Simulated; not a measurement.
# k/cubic_perovskite: the cell at several levels of theory

Aim: relax k/cubic_perovskite, cubic perovskite B host with PBE, r2SCAN and PBEsol and see how far the functionals disagree on the cell. This is a trial cell built on a prototype, not taken from a measured structure, and it needn't be the compound's ground state.

Code: an electronic-structure code. PAW datasets, plane waves, zero pressure. Spin-unpolarised throughout. Whether this structure exists isn't addressed.

## (1) The structure to begin with

This is the cell as the run starts from it, not yet at rest; its lengths are not the crystal's.

It is tetragonal, P4/mmm (No. 123); a = 3.699 Å, c = 7.399 Å in the conventional setting, 10.12 Å³ an atom. Around Sr lie 12 O at 2.62 Å; around Ti lie 6 O at 1.85 Å; around O lie 2 Ti at 1.85 Å and 4 Sr at 2.62 Å; around O lie 1 Ti at 1.85 Å and 1 Ge at 1.85 Å and 4 Sr at 2.62 Å; around Ge lie 6 O at 1.85 Å.

Structure file:

Space group P4/mmm (No. 123). a = 3.699 Å, b = 3.699 Å, c = 7.399 Å, α = 90.00°, β = 90.00°, γ = 90.00°
| atom | site | symmetry | x | y | z |
| --- | --- | --- | --- | --- | --- |
| Sr | 2g | 4mm | 0.0000 | 0.0000 | 0.7500 |
| Ti | 1c | 4/mmm | 0.5000 | 0.5000 | 0.0000 |
| O | 2f | mmm. | 0.0000 | 0.5000 | 0.0000 |
| O | 2h | 4mm | 0.5000 | 0.5000 | 0.7500 |
| Ge | 1d | 4/mmm | 0.5000 | 0.5000 | 0.5000 |
| O | 2e | mmm. | 0.0000 | 0.5000 | 0.5000 |

## (2) Relaxation with PBE

Input file input.yaml:

```yaml
crystal:
  lattice:
    - [3.69928124, 0.0, 0.0]
    - [0.0, 3.69928124, 0.0]
    - [0.0, 0.0, 7.39856248]
  atoms:
    - { symbol: Sr, position: [0.0, 0.0, 0.75] }
    - { symbol: Ti, position: [0.5, 0.5, 0.0] }
    - { symbol: O, position: [0.0, 0.5, 0.0] }
    - { symbol: O, position: [0.5, 0.0, 0.0] }
    - { symbol: O, position: [0.5, 0.5, 0.75] }
    - { symbol: Sr, position: [0.0, 0.0, 0.25] }
    - { symbol: Ge, position: [0.5, 0.5, 0.5] }
    - { symbol: O, position: [0.0, 0.5, 0.5] }
    - { symbol: O, position: [0.5, 0.0, 0.5] }
    - { symbol: O, position: [0.5, 0.5, 0.25] }
kpoints:
  mp_grid: { grid: [6, 6, 4] }
hamiltonian:
  xc: pbe
scf:
  occupations: { method: fermi_dirac, width: 0.02 }
relax:
  f_tol: 0.005
  cell: {}
```

Run with:

```bash
$ dft run input.yaml --threads 2 --pin off --max-ram 29491MiB --backend cpu --events-out ev --progress --plain --runs-dir out
```

Standard output:

```text
Engine: dft, x86_64-unknown-linux-gnu
Pseudopotentials: kind: paw
Pseudopotential: Sr, paw, valence charge 10, recommended cutoff 420 eV (normal), Sr.paw
Pseudopotential: Ti, paw, valence charge 12, recommended cutoff 420 eV (normal), Ti.paw
Pseudopotential: O, paw, valence charge 6, recommended cutoff 420 eV (normal), O.paw
Pseudopotential: Ge, paw, valence charge 14, recommended cutoff 420 eV (normal), Ge.paw
Functional definition: PBE
  parameter kappa = 0.804
  parameter beta = 0.06672455060314922
  exchange = pbe_x(kappa = kappa, mu = beta*pi^2/3)
  correlation = pbe_c(beta = beta)
Crystal: 10 atoms, lattice volume = 101.247 Å³
Basis set: ecut = 420 eV, 1993 PW (Γ), exchange–correlation on 50×50×100 points (8 copies of the dense FFT grid, shifted against one another)
Bands: 51, of which v1, the nominal top of the filled ones, is band 41 counted from 1 (40 counted from 0)
Symmetry: 16 space group operations
Space group: P4/mmm (ITA 123), of the structure as read, at distance tolerance 4.7e-5 Å
k-points: 30 of 144
Non-local potential: Sr, projectors of the file, l = 0: 3, l = 1: 2, l = 2: 2
Non-local potential: Ti, projectors of the file, l = 0: 3, l = 1: 2, l = 2: 3, l = 3: 1
Non-local potential: O, projectors of the file, l = 0: 2, l = 1: 2, l = 2: 1
Non-local potential: Ge, projectors of the file, l = 0: 2, l = 1: 2, l = 2: 3, l = 3: 1
PAW form: soft (Blöchl's): semilocal exchange-correlation on the pseudo side does not see the compensation charge
PAW one-centre angular grid: Sr, 110 points (default); XC on 64 Gauss nodes
PAW one-centre angular grid: Ti, 590 points (default); XC on 64 Gauss nodes
PAW one-centre angular grid: O, 110 points (default); XC on 64 Gauss nodes
PAW one-centre angular grid: Ge, 590 points (default); XC on 64 Gauss nodes
Initial density: superposition of atomic densities (neutral atoms: chi_scale 0, normalization atom), corrected by the library's trained network
Initial wavefunctions: pseudopotential atomic-orbital guess
Functional: x = pbe(κ = 0.804, μ = 0.2195149727645171), c = pbe(β = 0.06672455060314922)
SCF iter   1: F=—  HF=-17297.756596 eV  |F-HF|=—  |Δ(HF+E_count)|=         —  Δρ=3.35e-3  dr2=2.20e-2  ethr=1.77e-3  ⟨swp⟩=9.9  Hψ=7667  notcnv=0  defer=5
preconditioner: auto → Resta (q_TF=auto, 2.634 Å⁻¹)  ε∞=3.8  [insulator: Δε(μ)=2.239 eV  Ē_g=19.793 eV  σ=0.020 eV  W_gap=1.00  n_scr=38 (ndim 8)  ℏωp=33.0 eV  f_vac=0.000  D(μ)=0.00/eV (n_scr^D=0)  ε∞_Penn≈3.8]
SCF iter   2: F=—  HF=-17297.754621 eV  |F-HF|=—  |Δ(HF+E_count)|=   1.97e-3  Δρ=1.24e-3  dr2=5.15e-3  ethr=2.69e-5  ⟨swp⟩=2.4  Hψ=2455  notcnv=0  defer=158
SCF iter   3: F=—  HF=-17297.753735 eV  |F-HF|=—  |Δ(HF+E_count)|=   8.86e-4  Δρ=5.20e-4  dr2=8.15e-4  ethr=6.28e-6  ⟨swp⟩=2.2  Hψ=2029  notcnv=0  defer=158
SCF iter   4: F=—  HF=-17297.753538 eV  |F-HF|=—  |Δ(HF+E_count)|=   1.97e-4  Δρ=1.78e-4  dr2=2.36e-5  ethr=9.94e-7  ⟨swp⟩=2.0  Hψ=2106  notcnv=0  defer=158
SCF iter   5: F=—  HF=-17297.753867 eV  |F-HF|=—  |Δ(HF+E_count)|=   3.29e-4  Δρ=5.70e-5  dr2=2.00e-6  ethr=2.88e-8  ⟨swp⟩=2.0  Hψ=2604  notcnv=0  defer=158
SCF iter   6: F=—  HF=-17297.753866 eV  |F-HF|=—  |Δ(HF+E_count)|=   1.01e-6  Δρ=2.03e-5  dr2=2.49e-7  ethr=2.44e-9  ⟨swp⟩=2.0  Hψ=2302  notcnv=0  defer=158
SCF iter   7: F=-17297.753866 eV  HF=-17297.753866 eV  |F-HF|=1.19e-8  |Δ(HF+E_count)|=   1.02e-7  Δρ=6.11e-6  dr2=2.81e-8  ethr=1.22e-10  ⟨swp⟩=4.7  Hψ=5320  notcnv=0
SCF 1 converged in 7 iterations: F = -17297.753866 eV  dr2 = 2.81e-8
relax step   1: F+E_penalty+E_count = -17297.75386607 eV  Δ(F+E_penalty+E_count) = +0.000e0 eV  max|allowed force component| = 1.656e0 eV/Å  Δτ_max = 0.0000 Å  P = +36.885 GPa  Ω = 101.247 Å³  (7 SCF iters, dr2 threshold 1.00e-7 eV, accepted)
Crystal: 10 atoms, lattice volume = 113.217 Å³
Basis set: ecut = 420 eV, 2249 PW (Γ), exchange–correlation on 50×50×100 points (8 copies of the dense FFT grid, shifted against one another)
Initial density: handed on by an earlier stage of this run
Initial wavefunctions: those handed on with the density
iter 1 solved again at ethr=5.07e-4 eV; its pass at ethr=3.10e-3 eV (dr2=4.16e-1 eV) is discarded
SCF iter   1: F=—  HF=-17299.387221 eV  |F-HF|=—  |Δ(HF+E_count)|=         —  Δρ=1.88e-2  dr2=4.24e-1  ethr=5.07e-4  ⟨swp⟩=2.1  Hψ=7510  notcnv=0
preconditioner: auto → Resta (q_TF=auto, 2.585 Å⁻¹)  ε∞=4.2  [insulator: Δε(μ)=1.433 eV  Ē_g=16.264 eV  σ=0.020 eV  W_gap=1.00  n_scr=38 (ndim 8)  ℏωp=29.2 eV  f_vac=0.002  D(μ)=0.00/eV (n_scr^D=0)  ε∞_Penn≈4.2]
SCF iter   2: F=—  HF=-17299.297579 eV  |F-HF|=—  |Δ(HF+E_count)|=   8.96e-2  Δρ=5.93e-3  dr2=7.03e-2  ethr=5.07e-4  ⟨swp⟩=3.6  Hψ=2487  notcnv=0
SCF iter   3: F=—  HF=-17299.286184 eV  |F-HF|=—  |Δ(HF+E_count)|=   1.14e-2  Δρ=1.80e-3  dr2=7.31e-3  ethr=8.57e-5  ⟨swp⟩=2.9  Hψ=2462  notcnv=0  defer=166
SCF iter   4: F=—  HF=-17299.285419 eV  |F-HF|=—  |Δ(HF+E_count)|=   7.64e-4  Δρ=4.43e-4  dr2=2.32e-4  ethr=8.91e-6  ⟨swp⟩=2.3  Hψ=2198  notcnv=0  defer=166
SCF iter   5: F=—  HF=-17299.285928 eV  |F-HF|=—  |Δ(HF+E_count)|=   5.08e-4  Δρ=1.74e-4  dr2=2.33e-5  ethr=2.83e-7  ⟨swp⟩=2.0  Hψ=2421  notcnv=0  defer=166
SCF iter   6: F=—  HF=-17299.285913 eV  |F-HF|=—  |Δ(HF+E_count)|=   1.48e-5  Δρ=5.56e-5  dr2=2.52e-6  ethr=2.84e-8  ⟨swp⟩=2.0  Hψ=2350  notcnv=0  defer=166
SCF iter   7: F=-17299.285914 eV  HF=-17299.285914 eV  |F-HF|=8.65e-8  |Δ(HF+E_count)|=   8.38e-7  Δρ=1.88e-5  dr2=3.12e-7  ethr=1.22e-9  ⟨swp⟩=5.0  Hψ=5539  notcnv=0
SCF 2 converged in 7 iterations: F = -17299.285914 eV  dr2 = 3.12e-7
relax step   2: F+E_penalty+E_count = -17299.28591373 eV  Δ(F+E_penalty+E_count) = -1.532e0 eV  max|allowed force component| = 5.689e-1 eV/Å  Δτ_max = 0.0220 Å  P = +6.708 GPa  Ω = 113.217 Å³  energy of the carried Pulay correction = -5.094e-2 eV  (7 SCF iters, dr2 threshold 1.00e-6 eV, accepted)
Crystal: 10 atoms, lattice volume = 116.318 Å³
Basis set: ecut = 420 eV, 2297 PW (Γ), exchange–correlation on 50×50×100 points (8 copies of the dense FFT grid, shifted against one another)
iter 1 solved again at ethr=6.32e-5 eV; its pass at ethr=3.10e-3 eV (dr2=5.18e-2 eV) is discarded
SCF iter   1: F=—  HF=-17299.370543 eV  |F-HF|=—  |Δ(HF+E_count)|=         —  Δρ=5.05e-3  dr2=5.30e-2  ethr=6.32e-5  ⟨swp⟩=3.4  Hψ=7545  notcnv=0  defer=1
preconditioner: auto → Resta (q_TF=auto, 2.574 Å⁻¹)  ε∞=4.2  [insulator: Δε(μ)=1.474 eV  Ē_g=16.032 eV  σ=0.020 eV  W_gap=1.00  n_scr=38 (ndim 8)  ℏωp=28.8 eV  f_vac=0.001  D(μ)=0.00/eV (n_scr^D=0)  ε∞_Penn≈4.2]
SCF iter   2: F=—  HF=-17299.360745 eV  |F-HF|=—  |Δ(HF+E_count)|=   9.80e-3  Δρ=1.85e-3  dr2=1.27e-2  ethr=6.32e-5  ⟨swp⟩=3.4  Hψ=2459  notcnv=0
SCF iter   3: F=—  HF=-17299.357978 eV  |F-HF|=—  |Δ(HF+E_count)|=   2.77e-3  Δρ=4.87e-4  dr2=7.33e-4  ethr=1.55e-5  ⟨swp⟩=3.3  Hψ=2740  notcnv=0
SCF iter   4: F=—  HF=-17299.358388 eV  |F-HF|=—  |Δ(HF+E_count)|=   4.10e-4  Δρ=1.74e-4  dr2=4.91e-5  ethr=8.94e-7  ⟨swp⟩=2.0  Hψ=2081  notcnv=0
SCF iter   5: F=—  HF=-17299.358382 eV  |F-HF|=—  |Δ(HF+E_count)|=   5.95e-6  Δρ=5.43e-5  dr2=2.67e-6  ethr=5.99e-8  ⟨swp⟩=2.0  Hψ=2604  notcnv=0  defer=1
SCF iter   6: F=-17299.358381 eV  HF=-17299.358382 eV  |F-HF|=4.07e-7  |Δ(HF+E_count)|=   3.99e-7  Δρ=2.12e-5  dr2=3.21e-7  ethr=1.22e-9  ⟨swp⟩=4.7  Hψ=5225  notcnv=0
SCF 3 converged in 6 iterations: F = -17299.358381 eV  dr2 = 3.21e-7
relax step   3: F+E_penalty+E_count = -17299.35838139 eV  Δ(F+E_penalty+E_count) = -7.247e-2 eV  max|allowed force component| = 3.816e-1 eV/Å  Δτ_max = 0.0247 Å  P = +1.140 GPa  Ω = 116.318 Å³  energy of the carried Pulay correction = -6.322e-2 eV  (6 SCF iters, dr2 threshold 1.00e-6 eV, accepted)
[... 12 lines left out ...]
relax step   4: F+E_penalty+E_count = -17299.36419989 eV  Δ(F+E_penalty+E_count) = -5.818e-3 eV  max|allowed force component| = 1.112e-1 eV/Å  Δτ_max = 0.0082 Å  P = +0.935 GPa  Ω = 116.431 Å³  energy of the carried Pulay correction = -6.366e-2 eV  (6 SCF iters, dr2 threshold 1.00e-6 eV, accepted)
[... 13 lines left out ...]
relax step   5: F+E_penalty+E_count = -17299.36449351 eV  Δ(F+E_penalty+E_count) = -2.936e-4 eV  max|allowed force component| = 9.277e-3 eV/Å  Δτ_max = 0.0035 Å  P = +0.081 GPa  Ω = 116.935 Å³  energy of the carried Pulay correction = -6.562e-2 eV  (6 SCF iters, dr2 threshold 1.00e-6 eV, accepted)
[... 12 lines left out ...]
relax step   6: F+E_penalty+E_count = -17299.36442107 eV  Δ(F+E_penalty+E_count) = +7.244e-5 eV  max|allowed force component| = 3.300e-3 eV/Å  Δτ_max = 0.0003 Å  P = +0.037 GPa  Ω = 116.961 Å³  energy of the carried Pulay correction = -6.573e-2 eV  (6 SCF iters, dr2 threshold 3.74e-8 eV, accepted)
[... 14 lines left out ...]
relax step   7: F+E_penalty+E_count = -17299.51086189 eV  Δ(F+E_penalty+E_count) = -1.464e-1 eV  max|allowed force component| = 3.712e-3 eV/Å  Δτ_max = 0.0000 Å  P = +1.879 GPa  Ω = 116.961 Å³  stress off target by 1.98e0 GPa  SCF on the basis re-selected at this cell (its energy is not comparable with the rows above)  (9 SCF iters)
[... 13 lines left out ...]
relax step   8: F+E_penalty+E_count = -17299.51275658 eV  Δ(F+E_penalty+E_count) = -1.895e-3 eV  max|allowed force component| = 1.669e-2 eV/Å  Δτ_max = 0.0003 Å  P = -0.161 GPa  Ω = 118.356 Å³  energy of the carried Pulay correction = -5.587e-3 eV  (6 SCF iters, dr2 threshold 1.00e-6 eV, accepted)
[... 11 lines left out ...]
relax step   9: F+E_penalty+E_count = -17299.51332027 eV  Δ(F+E_penalty+E_count) = -5.637e-4 eV  max|allowed force component| = 3.345e-3 eV/Å  Δτ_max = 0.0021 Å  P = +0.007 GPa  Ω = 118.244 Å³  energy of the carried Pulay correction = -5.121e-3 eV  (6 SCF iters, dr2 threshold 1.11e-7 eV, accepted)
iter 1 solved again at ethr=8.98e-7 eV; its pass at ethr=3.10e-3 eV (dr2=7.37e-4 eV) is discarded
SCF iter   1: F=—  HF=-17299.518396 eV  |F-HF|=—  |Δ(HF+E_count)|=         —  Δρ=3.08e-4  dr2=4.16e-6  ethr=8.98e-7  ⟨swp⟩=4.0  Hψ=11511  notcnv=0
preconditioner: auto → Resta (q_TF=auto, 2.567 Å⁻¹)  ε∞=4.3  [insulator: Δε(μ)=1.656 eV  Ē_g=15.830 eV  σ=0.020 eV  W_gap=1.00  n_scr=38 (ndim 8)  ℏωp=28.6 eV  f_vac=0.000  D(μ)=0.00/eV (n_scr^D=0)  ε∞_Penn≈4.3]
SCF iter   2: F=—  HF=-17299.518509 eV  |F-HF|=—  |Δ(HF+E_count)|=   1.13e-4  Δρ=1.54e-4  dr2=9.02e-7  ethr=5.08e-9  ⟨swp⟩=2.4  Hψ=2806  notcnv=0
SCF iter   3: F=—  HF=-17299.518721 eV  |F-HF|=—  |Δ(HF+E_count)|=   2.12e-4  Δρ=2.62e-5  dr2=3.28e-8  ethr=1.10e-9  ⟨swp⟩=2.2  Hψ=2196  notcnv=0
SCF iter   4: F=—  HF=-17299.518727 eV  |F-HF|=—  |Δ(HF+E_count)|=   5.93e-6  Δρ=1.73e-6  dr2=1.20e-9  ethr=4.00e-11  ⟨swp⟩=2.0  Hψ=2580  notcnv=0
SCF iter   5: F=—  HF=-17299.518727 eV  |F-HF|=—  |Δ(HF+E_count)|=  6.73e-10  Δρ=8.12e-7  dr2=3.39e-10  ethr=1.47e-12  ⟨swp⟩=2.0  Hψ=2220  notcnv=0
SCF iter   6: F=-17299.518727 eV  HF=-17299.518727 eV  |F-HF|=7.28e-12  |Δ(HF+E_count)|=  7.20e-10  Δρ=2.09e-7  dr2=4.67e-11  ethr=1.00e-12  ⟨swp⟩=4.8  Hψ=5260  notcnv=0
SCF 10 converged in 6 iterations: F = -17299.518727 eV  dr2 = 4.67e-11
relax step  10: F+E_penalty+E_count = -17299.51872677 eV  Δ(F+E_penalty+E_count) = -5.406e-3 eV  max|allowed force component| = 3.310e-3 eV/Å  Δτ_max = 0.0000 Å  P = +0.022 GPa  Ω = 118.244 Å³  stress off target by 2.47e-2 GPa  SCF on the basis re-selected at this cell (its energy is not comparable with the rows above)  (6 SCF iters)
basis re-selected at this cell: Δ(F+E_penalty+E_count) = -5.406e-3 eV, ΔP = +0.015 GPa vs the last step (what re-selecting the basis moved, of the pressure what is left beyond the Pulay correction that the steps carried, after the strain that the cell walked since its last selection, with what the two solves' SCF thresholds leave and, on support functions, any second-order correction that the steps lacked; it is no measure of the basis error at this ecutwfc). This SCF's stress stands 2.47e-2 GPa from its target on what of the cell is left free (relax.cell.stress_tol is 5.00e-2 GPa) and its largest allowed force component is 3.31e-3 eV/Å (relax.f_tol is 5.00e-3 eV/Å): within both
SCF converged after 6 iterations
Free energy (F): -17299.518727 eV
Harris-Foulkes:  -17299.518727 eV  (|F-HF|=7.28e-12)
Internal energy: -17299.518727 eV  (E = F + TS)
E sigma→0 (E₀):  -17299.518727 eV
Fermi energy:    10.798502 eV
--- Per-component energies (eV) ---
  E_band       = -340.455948
  E_kinetic    = 1934.147924
  E_local      = -6183.476280  (includes V_loc(G=0)·N_el)
  E_nonlocal   = 1119.329947
  E_hartree    = 2330.140529
  E_xc         = -967.971874
  E_vxc        = -1083.672836  (∫ρ·V_xc dr)
  E_paw        = -9409.834190  (= ΣΔE_a)
  E_vpaw       = -787.081544  (= ΣTr[D̂ρ^β])
  E_aug_tail   = 0.015632  (compensation charges beyond the density's cutoff)
  E_ewald      = -6121.870415
  E_smearing   = -0.000000  (= −TS)
  E_closure    = 0.000000  (closes the sum)
  Σ components = -17299.518727   (vs F -17299.518727, Δ=0.00e0)
--- Forces (eV/Å), atoms counted from 1 ---
  atom   1  Sr     0.00000000     0.00000000     0.00329611
  atom   2  Ti     0.00000000    -0.00000000     0.00000000
  atom   3  O      0.00000000    -0.00000000     0.00000000
  atom   4  O      0.00000000     0.00000000     0.00000000
  atom   5  O     -0.00000000     0.00000000     0.00330955
  atom   6  Sr    -0.00000000     0.00000000    -0.00329611
  atom   7  Ge    -0.00000000     0.00000000     0.00000000
  atom   8  O     -0.00000000     0.00000000     0.00000000
  atom   9  O     -0.00000000     0.00000000     0.00000000
  atom  10  O      0.00000000     0.00000000    -0.00330955
  max |Σ_I F_I| component: 8.67e-19 eV/Å
--- Stress (GPa, compression-positive) ---
        0.024661       0.000000       0.000000
        0.000000       0.024661       0.000000
        0.000000       0.000000       0.016913
  P = ⅓ Tr σ = 0.0221 GPa (0.221 kbar)
--- Relaxed structure (8 steps of the walk, 8 accepted, 2 SCFs on fresh bases) ---
  F+E_penalty+E_count = -17299.51872677 eV   max|allowed force component| = 3.310e-3 eV/Å   (the final SCF, on the basis selected at the relaxed cell)
  cell:  # Å, volume = 118.2438 Å³
    - [3.9108071115401972, 2.6081935593384304e-33, 0.0]
    - [2.6081935593384304e-33, 3.910807111540198, 0.0]
    - [0.0, 0.0, 7.731177098229824]
  atoms:
    - { symbol: Sr, position: [2.1942418281358156e-34, 1.3097424286252082e-34, 0.7452055859294001] }
    - { symbol: Ti, position: [0.5, 0.5, -4.9091661895736813e-20] }
    - { symbol: O, position: [1.361550492550096e-35, 0.5, -4.9091661895736813e-20] }
    - { symbol: O, position: [0.5, -1.8221287566281916e-34, -4.9091661895736813e-20] }
    - { symbol: O, position: [0.5, 0.5, 0.744079622633556] }
    - { symbol: Sr, position: [6.094845031587775e-34, 1.5578517043400878e-34, 0.25479441407060005] }
    - { symbol: Ge, position: [0.5, 0.5, 0.5000000000000001] }
    - { symbol: O, position: [1.1845184232797673e-34, 0.5, 0.5000000000000001] }
    - { symbol: O, position: [0.5, -7.808832716608272e-35, 0.5000000000000001] }
    - { symbol: O, position: [0.5, 0.5, 0.2559203773664442] }
```

Wall time 40 s (2 threads of AMD EPYC 7R13 (Zen 3), shared host); peak memory 0.55 GiB.

The path of the relaxation:

```csv
step,energy change (meV/atom),largest force (eV/Å),pressure (GPa),volume (Å³/atom)
1,0.0,1.6559,36.89,10.125
2,-153.2,0.5689,6.71,11.322
3,-160.5,0.3816,1.14,11.632
4,-161.0,0.1112,0.93,11.643
5,-161.1,0.0093,0.08,11.693
6,-161.1,0.0033,0.04,11.696
7,-175.7,0.0037,1.88,11.696
8,-175.9,0.0167,-0.16,11.836
9,-175.9,0.0033,0.01,11.824
10,-176.5,0.0033,0.02,11.824
```

Steps 7, 10 solve the same cell on a plane-wave basis chosen anew, so the energy can jump there without a move.

The table lists every geometry solved, with passes on a fresh basis, whose energies don't compare exactly with the rows above.

```
                       before   after    change
                a (Å)   3.699   3.911   +5.72 %
                c (Å)   7.399   7.731   +4.50 %
     volume (Å³/atom)  10.125  11.824  +16.79 %
shortest distance (Å)   1.850   1.887   +2.02 %
          space group  P4/mmm  P4/mmm      same
```

(Part 1 of 3 ends here.)
